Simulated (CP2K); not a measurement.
**A workflow on CH4BClO (SMILES OCBCl)**

Wanted: a geometry optimisation (GFN2-xTB), then vibrational wavenumbers of CH4BClO. 

The calculation is run with CP2K 2026.2.

1 further run of the same task is left out (it didn't finish).

## 1. The molecule

CH4BClO has 8 atoms, charge 0, and is taken as a singlet. SMILES: `OCBCl`. The shape is that of a GFN2-xTB optimisation. This is one conformer, not always the lowest. The run starts from this shape.

Bond lengths: O1–C2 1.416 Å, C2–B3 1.579 Å, B3–Cl4 1.693 Å, O1–H5 0.966 Å, C2–H6 1.099 Å, C2–H7 1.105 Å, B3–H8 1.172 Å. Angles: O1–C2–B3 117.5°, C2–B3–Cl4 119.4°, O1–C2–H6 106.9°, O1–C2–H7 108.2°, B3–C2–H6 110.7°, B3–C2–H7 108.2°, C2–O1–H5 108.9°, C2–B3–H8 121.0°, Cl4–B3–H8 119.5°, H6–C2–H7 104.6°.

## 2. A geometry optimisation at GFN2-xTB (run 1)

Input file molecule.xyz:

```xyz
8

O     -0.222060     1.474600    -0.473150
C      0.455290     0.447390     0.227810
B     -0.169950    -1.001370     0.180220
Cl    -1.524560    -1.291430    -0.793790
H     -0.896000     1.075170    -1.038920
H      0.564340     0.788870     1.266180
H      1.489570     0.390620    -0.156600
H      0.303360    -1.883850     0.788240
```

Input file job.inp:

```
&FORCE_EVAL
  METHOD QS
  &DFT
    CHARGE 0
    MULTIPLICITY 1
    &QS
      METHOD XTB
      EPS_DEFAULT 1.0E-10
      &XTB
        GFN_TYPE TBLITE
        &TBLITE
          METHOD GFN2
        &END TBLITE
        CHECK_ATOMIC_CHARGES F
      &END XTB
    &END QS
    &POISSON
      PERIODIC NONE
      POISSON_SOLVER ANALYTIC
    &END POISSON
    &SCF
      SCF_GUESS ATOMIC
      EPS_SCF 1.0E-07
      MAX_SCF 150
      ADDED_MOS 2
      &DIAGONALIZATION
        ALGORITHM STANDARD
      &END DIAGONALIZATION
      &MIXING
        METHOD DIRECT_P_MIXING
        ALPHA 0.4
      &END MIXING
    &END SCF
    &PRINT
      &MOMENTS
        PERIODIC F
        REFERENCE COM
        MAX_MOMENT 1
      &END MOMENTS
      &MULLIKEN OFF
      &END MULLIKEN
      &HIRSHFELD OFF
      &END HIRSHFELD
    &END PRINT
  &END DFT
  &SUBSYS
    &CELL
      ABC [angstrom] 13 13.4 12.3
      PERIODIC NONE
    &END CELL
    &TOPOLOGY
      COORD_FILE_NAME molecule.xyz
      COORD_FILE_FORMAT XYZ
      &CENTER_COORDINATES
      &END CENTER_COORDINATES
    &END TOPOLOGY
  &END SUBSYS
&END FORCE_EVAL

&MOTION
  &GEO_OPT
    OPTIMIZER LBFGS
    MAX_ITER 100
    MAX_FORCE 1.0E-04
    RMS_FORCE 6.7E-05
  &END GEO_OPT
  &PRINT
    &TRAJECTORY
      &EACH
        GEO_OPT 1
      &END EACH
    &END TRAJECTORY
    &FORCES ON
      &EACH
        GEO_OPT 1
      &END EACH
    &END FORCES
    &RESTART OFF
    &END RESTART
    &RESTART_HISTORY OFF
    &END RESTART_HISTORY
  &END PRINT
&END MOTION

&GLOBAL
  PROJECT_NAME job
  RUN_TYPE GEO_OPT
  PRINT_LEVEL LOW
&END GLOBAL
```

Command:

```bash
OMP_NUM_THREADS=1 cp2k.psmp -i job.inp > job.out 2>&1
```

Output:

```text
CP2K| version string:                                       CP2K version 2026.2
[...]
 GLOBAL| Method name                                                        CP2K
[...]
 GLOBAL| Run type                                                        GEO_OPT
[...]
                             - Atoms:                                          8
[...]
                             - Spherical basis functions:                     25
[...]
 Number of electrons:                                                         24
[...]
  *** SCF run converged in    23 steps ***
[...]
 ENERGY| Total FORCE_EVAL ( QS ) energy [hartree]            -14.040291827132691
[...]
 OPT| Step number                                                              1
[...]
 OPT| Total energy [hartree]                                      -14.0402924562
[...]
 OPT| Step number                                                             19
[...]
 OPT| Total energy [hartree]                                      -14.0403138551
[...]
 OPT| Step number                                                             20
[...]
 OPT| Total energy [hartree]                                      -14.0403140287
[...]
 ***                    GEOMETRY OPTIMIZATION COMPLETED                      ***
[...]
  *** SCF run converged in     1 steps ***
[...]
  Fermi energy:                                                -0.30272478861062
[...]
 TB_DIPOLE| Moment [Debye]          0.75227209      -0.89519982       0.76942456
 TB_DIPOLE| Derivative [a.u.]       0.00000000       0.00000000       0.00000000
 ENERGY| Total FORCE_EVAL ( QS ) energy [hartree]            -14.040314028663031
[...]
```

It took 0.75 s on 1 thread of Arm Neoverse V2, shared host.

The path in brief:

| step | energy from the first frame kept (eV) | largest force (eV/Å) |
| --- | --- | --- |
| 1 | 0.0000 | 0.0107 |
| 2 | 0.0000 | 0.0104 |
| 3 | 0.0000 | 0.0079 |
| 4 | 0.0000 | 0.0110 |
| 5 | -0.0001 | 0.0172 |
| 6 | -0.0001 | 0.0232 |
| 7 | -0.0001 | 0.0209 |
| 8 | -0.0002 | 0.0496 |
| 9 | -0.0002 | 0.0152 |
| 10 | -0.0003 | 0.0138 |
| 11 | -0.0003 | 0.0160 |
| 12 | -0.0004 | 0.0284 |
| 13 | -0.0004 | 0.0266 |
| 14 | -0.0005 | 0.0178 |
| 15 | -0.0005 | 0.0373 |
| 16 | -0.0005 | 0.0156 |
| 17 | -0.0006 | 0.0110 |
| 18 | -0.0006 | 0.0261 |
| 19 | -0.0006 | 0.0102 |
| 20 | -0.0006 | 0.0058 |
| 21 | -0.0006 | 0.0058 |

After the run. Bond lengths: O1–C2 1.416 Å, C2–B3 1.578 Å, B3–Cl4 1.693 Å, O1–H5 0.966 Å, C2–H6 1.101 Å, C2–H7 1.102 Å, B3–H8 1.171 Å. Angles: O1–C2–B3 117.5°, C2–B3–Cl4 119.5°, O1–C2–H6 107.5°, O1–C2–H7 107.7°, B3–C2–H6 109.6°, B3–C2–H7 109.2°, C2–O1–H5 108.9°, C2–B3–H8 121.0°, Cl4–B3–H8 119.5°, H6–C2–H7 104.6°.

## 3. Vibrational wavenumbers at GFN2-xTB (run 2)

Input file job.py:

```python
import numpy as np
from ase import Atoms
from ase.calculators.cp2k import CP2K
from ase.vibrations import Vibrations
from ase.thermochemistry import IdealGasThermo

atoms = Atoms(['O', 'C', 'B', 'Cl', 'H', 'H', 'H', 'H'],
              positions=[(6.338352, 8.366496, 5.506332),
                         (6.981805, 7.349830, 6.253388),
                         (6.355314, 5.901922, 6.204859),
                         (4.974668, 5.622930, 5.265685),
                         (5.585215, 7.983111, 5.039040),
                         (7.038598, 7.693336, 7.298187),
                         (8.031248, 7.302648, 5.919811),
                         (6.834750, 5.016728, 6.803648)])
atoms.set_cell([13.1, 13.3, 12.3])
atoms.center()
inp = """
&FORCE_EVAL
    METHOD QS
    &DFT
        &QS
            METHOD XTB
            EPS_DEFAULT 1.0E-10
            &XTB
                GFN_TYPE TBLITE
                &TBLITE
                    METHOD GFN2
                &END TBLITE
                CHECK_ATOMIC_CHARGES F
            &END XTB
        &END QS
        &POISSON
            PERIODIC NONE
            POISSON_SOLVER ANALYTIC
        &END POISSON
        &SCF
            SCF_GUESS ATOMIC
            EPS_SCF 1.0E-08
            MAX_SCF 150
            ADDED_MOS 2
            &DIAGONALIZATION
                ALGORITHM STANDARD
            &END DIAGONALIZATION
            &MIXING
                METHOD DIRECT_P_MIXING
                ALPHA 0.4
            &END MIXING
        &END SCF
        &PRINT
            &MOMENTS
                PERIODIC F
                REFERENCE COM
                MAX_MOMENT 1
            &END MOMENTS
            &MULLIKEN OFF
            &END MULLIKEN
            &HIRSHFELD OFF
            &END HIRSHFELD
        &END PRINT
    &END DFT
    &SUBSYS
    &END SUBSYS
&END FORCE_EVAL
"""
cp2k = CP2K(command="cp2k.psmp -s", label="run", inp=inp, basis_set=None, basis_set_file=None, potential_file=None, pseudo_potential=None, xc=None, cutoff=None, max_scf=None, charge=None, uks=False,
            force_eval_method=None, print_level="LOW", poisson_solver=None, stress_tensor=False)
atoms.calc = cp2k
energy = atoms.get_potential_energy()
print(f"energy {energy:.6f} eV")
vib = Vibrations(atoms, delta=0.005)
vib.run()
vib.summary()
modes = vib.get_energies()[-18:]
thermo = IdealGasThermo(vib_energies=modes, potentialenergy=energy, atoms=atoms, geometry="nonlinear", symmetrynumber=1, spin=0, ignore_imag_modes=True)
thermo.get_gibbs_energy(temperature=500, pressure=101325.0)
```

Command:

```bash
OMP_NUM_THREADS=1 python job.py
```

Output:

```text
energy -382.056374 eV
---------------------
  #    meV     cm^-1
---------------------
  0    0.6i      5.1i
  1    0.5i      3.6i
  2    0.3i      2.1i
  3    0.0       0.0
  4    0.0       0.0
  5    0.0       0.1
  6    8.6      69.7
  7   22.1     177.9
  8   25.0     201.3
  9   63.5     511.9
 10   67.8     546.5
 11   91.7     739.8
 12   97.5     786.5
 13  106.4     858.3
 14  132.1    1065.5
 15  138.7    1118.9
 16  146.1    1178.5
 17  149.6    1206.2
 18  164.1    1323.6
 19  179.5    1447.4
 20  326.3    2631.5
 21  351.4    2834.3
 22  357.4    2882.2
 23  432.6    3489.3
---------------------
Zero-point energy: 1.430 eV
Enthalpy components at T = 500.00 K:
===============================
Enthalpy components at T = 500.00 K:
===============================
E_pot               -382.056 eV
E_ZPE                  1.430 eV
Cv_trans (0->T)        0.065 eV
Cv_rot (0->T)          0.065 eV
Cv_vib (0->T)          0.203 eV
-------------------------------
U                   -380.294 eV
===============================
(C_v -> C_p)           0.043 eV
-------------------------------
H                   -380.251 eV
===============================

Entropy components at T = 500.00 K and P = 101325.0 Pa:
=================================================
{"":15s}{"S":13s}     {"T*S:13s}
S_trans (1 bar)    0.0018032 eV/K        0.902 eV
S_rot              0.0011604 eV/K        0.580 eV
S_elec             0.0000000 eV/K        0.000 eV
S_vib              0.0007895 eV/K        0.395 eV
S (1 bar -> P)    -0.0000011 eV/K       -0.001 eV
-------------------------------------------------
S                  0.0037520 eV/K        1.876 eV
=================================================

Free energy components at T = 500.00 K and P = 101325.0 Pa:
=======================
    H       -380.251 eV
 -T*S         -1.876 eV
-----------------------
    G       -382.127 eV
=======================
```

run.out:

```text
CP2K| version string:                                       CP2K version 2026.2
 CP2K| Input file name                                                   run.inp

 GLOBAL| Basis set file name                                           BASIS_SET
 GLOBAL| Potential file name                                           POTENTIAL
 GLOBAL| Coordinate file name                                      __STD_INPUT__
 GLOBAL| Method name                                                        CP2K
 GLOBAL| Project name                                                        run
 GLOBAL| Run type                                                   ENERGY_FORCE
 GLOBAL| FFT library                                                       FFTW3
 GLOBAL| Diagonalization library                                       ScaLAPACK
 GLOBAL| Global print level                                                  LOW
 GLOBAL| Total number of message passing processes                             1
 GLOBAL| Number of threads for this process                                    1
 GLOBAL| CPU model name                                                  UNKNOWN

 GENERATE|  Preliminary Number of Bonds generated:                             0
 GENERATE|  Achieved consistency in connectivity generation.

[... 101 lines left out ...]
  Repulsive potential energy:                                   0.08558190936317
[... 14 lines left out ...]
 TB_DIPOLE| Derivative [a.u.]       0.00000000       0.00000000       0.00000000
[... 46 lines left out ...]
 TB_DIPOLE| Dipole type                                             non-periodic
[... 44 lines left out ...]
  Electronic entropic energy:                                  -0.00000000000000
[... 45 lines left out ...]
  Repulsive potential energy:                                   0.08608695732191
[... 14 lines left out ...]
 TB_DIPOLE| Derivative [a.u.]       0.00000000       0.00000000       0.00000000
[... 46 lines left out ...]
 TB_DIPOLE| Dipole type                                             non-periodic
[... 44 lines left out ...]
  Electronic entropic energy:                                  -0.00000000000000
[... 45 lines left out ...]
  Repulsive potential energy:                                   0.08537461740034
[... 14 lines left out ...]
 TB_DIPOLE| Derivative [a.u.]       0.00000000       0.00000000       0.00000000
[... 5 lines left out ...]
 Number of electrons:                                                         24
 Number of occupied orbitals:                                                 12
 Number of molecular orbitals:                                                25

 Number of orbital functions:                                                 25
 Number of independent orbital functions:                                     25

 SCF WAVEFUNCTION OPTIMIZATION

  Step     Update method      Time    Convergence         Total energy    Change
  ------------------------------------------------------------------------------
     1 TBLite/Diag 0.40E+00    0.0     0.00600483       -14.0402954654 -1.40E+01
     2 TBLite/Diag 0.40E+00    0.0     0.00017962       -14.0402955520 -8.66E-08
     3 TBLite/Diag 0.40E+00    0.0     0.00026545       -14.0402954950  5.70E-08
     4 TBLite/Diag 0.40E+00    0.0     0.00019638       -14.0402955902 -9.53E-08
     5 TBLite/Diag 0.40E+00    0.0     0.00002234       -14.0402955933 -3.12E-09
     6 TBLite/Diag 0.40E+00    0.0     0.00001923       -14.0402955942 -8.25E-10
     7 TBLite/Diag 0.40E+00    0.0     0.00002421       -14.0402955948 -6.61E-10
     8 TBLite/Diag 0.40E+00    0.0     0.00002535       -14.0402955951 -2.65E-10
     9 TBLite/Diag 0.40E+00    0.0     0.00000271       -14.0402955951 -5.96E-12
    10 TBLite/Diag 0.40E+00    0.0     0.00000039       -14.0402955951 -3.18E-13
    11 TBLite/Diag 0.40E+00    0.0     0.00000040       -14.0402955951 -1.69E-13
    12 TBLite/Diag 0.40E+00    0.0     0.00000033       -14.0402955951 -5.33E-14
    13 TBLite/Diag 0.40E+00    0.0     0.00000011       -14.0402955951 -1.95E-14
    14 TBLite/Diag 0.40E+00    0.0     9.3545E-09       -14.0402955951  1.07E-14

  *** SCF run converged in    14 steps ***

  Core Hamiltonian energy:                                    -14.1712638
```

Wall time 2.3 s (1 thread of Arm Neoverse V2, shared host).

## 4. Results

| quantity | value |
| --- | --- |
| run 1, GFN2-xTB: total energy at the end | -14.04031 Eh |
| run 1, GFN2-xTB: dipole moment (from atomic charges alone) | 1.40 D |
| run 2, GFN2-xTB: lowest harmonic wavenumber | 70 cm⁻¹ |
| run 2, GFN2-xTB: highest harmonic wavenumber | 3489 cm⁻¹ |
| run 2, GFN2-xTB: zero-point energy | 138.0 kJ/mol |
| run 2, GFN2-xTB: ideal-gas entropy at 500 K (symmetry number 1 as used) | 86.5 cal/(mol K) |

In words: The dipole (run 1, GFN2-xTB) comes from point charges on the atoms alone, without atomic dipoles, so it is partial. The optimisation (run 1, GFN2-xTB) took 20 steps and changed the energy by -0.001 eV. All 18 modes (run 2, GFN2-xTB) are real, so the shape is a minimum at this level.
